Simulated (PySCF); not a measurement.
# One shape, several levels: C3H6AlFS (SMILES C=[C]([AlH][F])SC)

We compute a comparison of 3 runs (PBE0/cc-pVDZ, PBE0/def2-SVP, MP2/6-311+G**) of C3H6AlFS. The job is set up through a Python script.

The calculation is run with PySCF 2.14.0.

1 further run of the same task is left out (set aside as unsound or not needed).

## (1) The system as given

C3H6AlFS: 12 atoms, total charge 0, spin state singlet. SMILES: `C=[C]([AlH][F])SC`. The shape comes from GFN2-xTB, which is rough for such elements, and wasn't checked as a minimum. This is one conformer, not always the lowest.

Bond lengths: C1–C2 1.338 Å, C2–Al3 1.985 Å, Al3–F4 1.648 Å, C2–S5 1.761 Å, S5–C6 1.821 Å, C1–H7 1.084 Å, C1–H8 1.078 Å, Al3–H9 1.522 Å, C6–H10 1.086 Å, C6–H11 1.089 Å, C6–H12 1.090 Å. Some angles: C1–C2–Al3 109.0°, C1–C2–S5 121.6°, Al3–C2–S5 129.4°, C2–Al3–F4 129.3°, C2–S5–C6 98.3°, C2–C1–H7 118.7°, C2–C1–H8 124.4°, C2–Al3–H9 114.2°, F4–Al3–H9 116.5°, S5–C6–H10 107.3°.

## (2) Energy and gradient at PBE0/cc-pVDZ (run 1)

File geometry.xyz:

```xyz
12

C     -1.578960     1.360830     0.508660
C     -0.504140     0.592530     0.296950
Al    -0.942210    -0.767160    -1.081950
F      0.021310    -1.928480    -1.744740
S      1.002900     0.852250     1.169740
C      1.975770    -0.493740     0.423120
H     -2.483700     1.157430    -0.053040
H     -1.615050     2.179100     1.210180
H     -2.377600    -0.705590    -1.584820
H      2.955160    -0.483360     0.891240
H      2.069110    -0.319360    -0.648210
H      1.477420    -1.444440     0.612850
```

File job.py:

```python
from pyscf import gto, dft

mol = gto.M(
    atom='geometry.xyz',
    spin=0,
    max_memory=1860,
    verbose=4,
    basis='cc-pvdz',
)

mf = dft.RKS(mol)
mf.xc = 'pbe0'
mf.grids.level = 5
mf.conv_tol = 1e-10
mf.kernel()
if not mf.converged:
    mf = mf.newton().run(mf.mo_coeff, mf.mo_occ)

e_final = mf.e_tot
print(f'total energy: {e_final:.8f} hartree')
grad = mf.nuc_grad_method().kernel()
mf.analyze()
```

Run with:

```sh
OMP_NUM_THREADS=1 python job.py
```

What it wrote:

```text
PySCF version 2.14.0

[... 84 lines left out ...]
total energy: -857.94364992 hartree
[... 30 lines left out ...]
MO #10  energy= -5.93795327297078  occ= 2
[... 15 lines left out ...]
MO #26  energy= -0.391828355714    occ= 2
[... 15 lines left out ...]
MO #42  energy= 0.164898825768014  occ= 0
[... 15 lines left out ...]
MO #58  energy= 0.530601777213216  occ= 0
[... 15 lines left out ...]
MO #74  energy= 0.891526734991509  occ= 0
[... 15 lines left out ...]
MO #90  energy= 1.44316827352773   occ= 0
[... 15 lines left out ...]
MO #106 energy= 1.9321752299008    occ= 0
[... 15 lines left out ...]
MO #122 energy= 3.7355294563156    occ= 0
[... 137 lines left out ...]
Dipole moment(X, Y, Z, Debye): -0.11867,  0.23093,  0.19950
```

Wall time 82 s (1 thread of Intel Xeon at 2.70GHz, shared host); peak memory 1.3 GiB.

## (3) Energy and forces at PBE0/def2-SVP (run 2)

File input.py:

```python
import pyscf.grad
from pyscf import gto, dft

system = gto.M(
    atom=[
    ('C', (-1.578960, 1.360830, 0.508660)),
    ('C', (-0.504140, 0.592530, 0.296950)),
    ('Al', (-0.942210, -0.767160, -1.081950)),
    ('F', (0.021310, -1.928480, -1.744740)),
    ('S', (1.002900, 0.852250, 1.169740)),
    ('C', (1.975770, -0.493740, 0.423120)),
    ('H', (-2.483700, 1.157430, -0.053040)),
    ('H', (-1.615050, 2.179100, 1.210180)),
    ('H', (-2.377600, -0.705590, -1.584820)),
    ('H', (2.955160, -0.483360, 0.891240)),
    ('H', (2.069110, -0.319360, -0.648210)),
    ('H', (1.477420, -1.444440, 0.612850)),
],
    max_memory=1860,
    verbose=4,
    basis='def2-svp',
)

calc0 = dft.RKS(system)
calc0.xc = 'pbe0'
calc0.conv_tol = 1e-10
calc0.grids.level = 5
calc0.kernel()
if not calc0.converged:
    calc0 = calc0.newton().run(calc0.mo_coeff, calc0.mo_occ)

e_final = calc0.e_tot
print('E(%s) = %.9f' % ('PBE0', e_final))
grad = calc0.Gradients().kernel()
dip = calc0.dip_moment()
pop, q = calc0.mulliken_pop()
```

Run with:

```sh
OMP_NUM_THREADS=1 python input.py
```

What it wrote:

```text
PySCF version 2.14.0

[... 83 lines left out ...]
converged SCF energy = -857.573097874364
[... 13 lines left out ...]
Dipole moment(X, Y, Z, Debye): -0.07110,  0.08054,  0.08463
[... 135 lines left out ...]
charge of   11H =      0.09594
```

Wall time 75 s (1 thread of Intel Xeon at 2.70GHz, shared host); peak memory 1.3 GiB.

## (4) Energy and forces at MP2/6-311+G(d,p) (run 3)

File calc.py:

```python
from pyscf import gto, mp

mol = gto.M(
    atom='''
C     -2.983802     2.571596     0.961228
C     -0.952687     1.119719     0.561154
Al    -1.780519    -1.449722    -2.044589
F      0.040270    -3.644299    -3.297081
S      1.895206     1.610519     2.210488
C      3.733664    -0.933033     0.799581
H     -4.693513     2.187226    -0.100231
H     -3.052002     4.117902     2.286909
H     -4.493013    -1.333372    -2.994876
H      5.584443    -0.913418     1.684200
H      3.910051    -0.603503    -1.224939
H      2.791919    -2.729596     1.158119
''',
    basis='6-311+g**',
    verbose=4,
    charge=0,
    max_memory=1860,
    unit='bohr',
)

calc0 = mol.RHF()
calc0.conv_tol = 1e-10
calc0.kernel()
if not calc0.converged:
    calc0 = calc0.newton().run(calc0.mo_coeff, calc0.mo_occ)

pt = mp.MP2(calc0, frozen=14).run()
etot = pt.e_tot
print(f'total energy: {etot:.8f} hartree')
grad = pt.nuc_grad_method().kernel()
dip = calc0.dip_moment()
pop, q = calc0.mulliken_pop()
```

Run with:

```sh
OMP_NUM_THREADS=1 python calc.py
```

What it wrote:

```text
PySCF version 2.14.0

[... 70 lines left out ...]
converged SCF energy = -856.097541541949
[... 8 lines left out ...]
total energy: -856.93919276 hartree
[... 8 lines left out ...]
Dipole moment(X, Y, Z, Debye): -0.51779,  0.17644, -0.01055
[... 197 lines left out ...]
charge of   11H =      0.15683
```

Run time: 3 min. Hardware: 1 thread of Intel Xeon at 2.70GHz, shared host; peak memory 2.2 GiB.

## (5) Overview of the runs

```csv
run,level,integration grid,frozen core orbitals,energy (Eh),dipole moment (D) of the reference,HOMO energy (eV),LUMO energy (eV),wall time
1,PBE0/cc-pVDZ,5,–,-857.943650,0.33,-6.25,-1.32,82 s
2,PBE0/def2-SVP,5,–,-857.573098,0.14,-6.23,-1.28,75 s
3,MP2/6-311+G**,–,14,-856.939193,0.55,-8.68,1.01,3 min
```

## (6) Summary of results

| quantity | value |
| --- | --- |
| run 3: total energy | -856.93919 Eh |
| run 3: dipole moment (Hartree–Fock density) | 0.55 D |
| run 3: HOMO energy (Hartree–Fock orbitals) | -8.68 eV |
| run 3: LUMO energy (Hartree–Fock orbitals) | 1.01 eV |
| run 3: HOMO–LUMO gap (Hartree–Fock orbitals) | 9.69 eV |
| run 3: correlation energy (14 core orbitals frozen) | -841.7 mEh |
| run 3: largest force on an atom | 1.481 eV/Å |

All runs together took 5.6 min, the longest 3 min.
